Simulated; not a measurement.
# BaNi2As2O8: the cost of one run

Computed with an electronic-structure code (DFT PBE+U (U_eff = 6.2 eV on Ni 3d), scalar-relativistic, plane waves, PAW, unless a step's input says otherwise).

### Step 1. The structure to begin with

The structure is trigonal, space group R-3 (No. 148). The conventional cell has a = 5.032 Å, b = 5.032 Å, c = 24.203 Å, α = 90.00°, β = 90.00°, γ = 120.00°. Ba (site symmetry -3) is surrounded by 12 O at 2.97 to 3.25 Å. Ni (site symmetry 3) has 6 O at 2.09 to 2.10 Å as nearest neighbours. As (site symmetry 3) has 4 O at 1.68 to 1.73 Å as nearest neighbours. O (site symmetry 3) has 1 As at 1.68 Å as nearest neighbours. Around O (site symmetry 1) lie 1 As at 1.73 Å and 2 Ni at 2.09 to 2.10 Å.

Structure file:

```
Ba Ni As O
1.0
     2.51594    1.45258    8.06763
    -2.51594    1.45258    8.06763
     0.00000   -2.90516    8.06763
Ba Ni As O
1 2 2 8
Direct
  0.00000 0.00000 0.00000
  0.16896 0.16896 0.16896
  0.83104 0.83104 0.83104
  0.42752 0.42752 0.42752
  0.57248 0.57248 0.57248
  0.35797 0.35797 0.35797
  0.64203 0.64203 0.64203
  0.43953 0.12562 0.78228
  0.78228 0.43953 0.12562
  0.12562 0.78228 0.43953
  0.56047 0.87438 0.21772
  0.21772 0.56047 0.87438
  0.87438 0.21772 0.56047
```

This cell comes from an earlier session at PBE+U (U_eff = 6.2 eV on Ni 3d): 13.608 Å³/atom at -0.02 GPa, on a 4×4×4 mesh.

### Step 2. Coarse mesh, to find the state of the open shells

input.yaml reads:

```yaml
crystal:
  lattice:
    - [-2.5159383425, 1.4525776794, 8.0676316325]
    - [0.0, -2.9051553586, 8.0676316326]
    - [7.5478150276, 4.357733038, 0.0]
  atoms:
    - { symbol: Ba, position: [0.0, 0.0, 0.0] }
    - { symbol: Ni, position: [0.2534465647, 0.2534465647, 0.0844821882], spin: 2.0 }
    - { symbol: Ni, position: [1.2465534353, 1.2465534353, 0.4155178118], spin: -2.0 }
    - { symbol: As, position: [0.6412798642, 0.6412798642, 0.2137599547] }
    - { symbol: As, position: [0.8587201358, 0.8587201358, 0.2862400453] }
    - { symbol: O, position: [0.5369518842, 0.5369518842, 0.1789839614] }
    - { symbol: O, position: [0.9630481158, 0.9630481158, 0.3210160386] }
    - { symbol: O, position: [0.3453809791, 1.0020454973, 0.2197628556] }
    - { symbol: O, position: [0.8306670321, 0.5167594443, 0.3911413208] }
    - { symbol: O, position: [0.8450917034, 0.502334773, 0.0628090617] }
    - { symbol: O, position: [1.1546190209, 0.4979545027, 0.2802371444] }
    - { symbol: O, position: [0.6693329679, 0.9832405557, 0.1088586792] }
    - { symbol: O, position: [0.6549082966, 0.997665227, 0.4371909383] }
    - { symbol: Ba, position: [0.5, 0.5, 0.5] }
    - { symbol: Ni, position: [0.7534465647, 0.7534465647, 0.5844821882], spin: -2.0 }
    - { symbol: Ni, position: [1.7465534353, 1.7465534353, 0.9155178118], spin: 2.0 }
    - { symbol: As, position: [1.1412798642, 1.1412798642, 0.7137599547] }
    - { symbol: As, position: [1.3587201358, 1.3587201358, 0.7862400453] }
    - { symbol: O, position: [1.0369518842, 1.0369518842, 0.6789839614] }
    - { symbol: O, position: [1.4630481158, 1.4630481158, 0.8210160386] }
    - { symbol: O, position: [0.8453809791, 1.5020454973, 0.7197628556] }
    - { symbol: O, position: [1.3306670321, 1.0167594443, 0.8911413208] }
    - { symbol: O, position: [1.3450917034, 1.002334773, 0.5628090617] }
    - { symbol: O, position: [1.6546190209, 0.9979545027, 0.7802371444] }
    - { symbol: O, position: [1.1693329679, 1.4832405557, 0.6088586792] }
    - { symbol: O, position: [1.1549082966, 1.497665227, 0.9371909383] }
basis:
  ecutwfc: 420
  ecutrho_ratio: 4
kpoints:
  mp_grid: { grid: [3, 3, 2] }
hamiltonian:
  xc: pbe
  hubbard: { sites: [{ species: Ni, l: d, u_eff: 6.2 }] }
scf:
  occupations: { method: gaussian, width: 0.05 }
output:
  forces: true
  stress: true
  eigenvalues: true
  populations: true
  hubbard: { sites: [{ species: Ni, l: d }] }
magnetization:
  spin_polarized: true
```

Command:

```console
$ dft run input.yaml --threads 8 --pin off --max-ram 22528MiB --backend cpu --events-out ev --progress --plain --runs-dir out
```

Q: Estimate wall time and peak memory on 8 threads of Arm Neoverse V1, shared host.

About 41 s, with a peak of 4 GiB.
